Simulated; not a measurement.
# CH₄ClNSeSi, SMILES N=C([SeH])[SiH2]Cl: energies of removing a hydrogen

Program: the DFT code, driven from Python.

Run as a notebook:

In [1]:
```python
import dft as az
from ase import Atoms
```

In [2]:
```python
def energy(molecule, charge=0, unpaired=0):
    calc = molecule.calculation().basis(gaussian="def2-SVP").functional("r2scan0")
    if charge:
        calc = calc.charge(charge)
    if unpaired:
        calc = calc.spin("collinear", total=unpaired)
    return calc.run(threads=1, backend="cpu").report["free_energy_ev"]
```

In [3]:
```python
def without(molecule, index):
    rest = az.Crystal.molecule()
    for i, site in enumerate(molecule.cartesian_sites):
        if i != index:
            rest = rest.atom(site.symbol, site.position_ang)
    return rest

atoms = Atoms(["N", "C", "Se", "Si", "Cl", "H", "H", "H", "H"], positions=[
    (0.6405, 1.5677, -0.3102),
    (0.5371, 0.3275, -0.316),
    (2.0431, -0.6802, -0.8743),
    (-0.9161, -0.5494, 0.2126),
    (-2.5735, -0.0454, -1.0655),
    (-0.2147, 2.2018, -0.0352),
    (2.6162, -0.7078, 0.5912),
    (-0.729, -1.995, 0.1395),
    (-1.3152, -0.1654, 1.6408),
])
system = az.Crystal.molecule_from_ase(atoms)
```

In [4]:
```python
whole = energy(system, 0)
hydrogen = energy(az.Crystal.molecule().atom("H", (0, 0, 0)), 0, 1)
print(f"E(molecule) = {whole:.5f} eV, E(H) = {hydrogen:.5f} eV")
for index in [5, 6, 8]:
    radical = energy(without(system, index), 0, 1)
    print(f"H{index}: homolysis {23.060548 * (radical + hydrogen - whole):.1f} kcal/mol")
```
```text
E(molecule) = -88321.44308 eV, E(H) = -13.58464 eV
H5: homolysis 80.8 kcal/mol
H6: homolysis 71.2 kcal/mol
H8: homolysis 89.2 kcal/mol
```

The settings weren't tested for convergence. The geometry is a force-field or estimated start, not a minimum of this method, and the basis set is short of its limit. All parts are taken at fixed geometry, without zero-point energy. The spin-orbit lowering of heavy atoms is left out. Wall time of the script: 90 s on 1 thread of Arm Neoverse V2 (shared host), peak memory 0.55 GiB.

(Lines on the test bed's own set-up are left out of the output.)
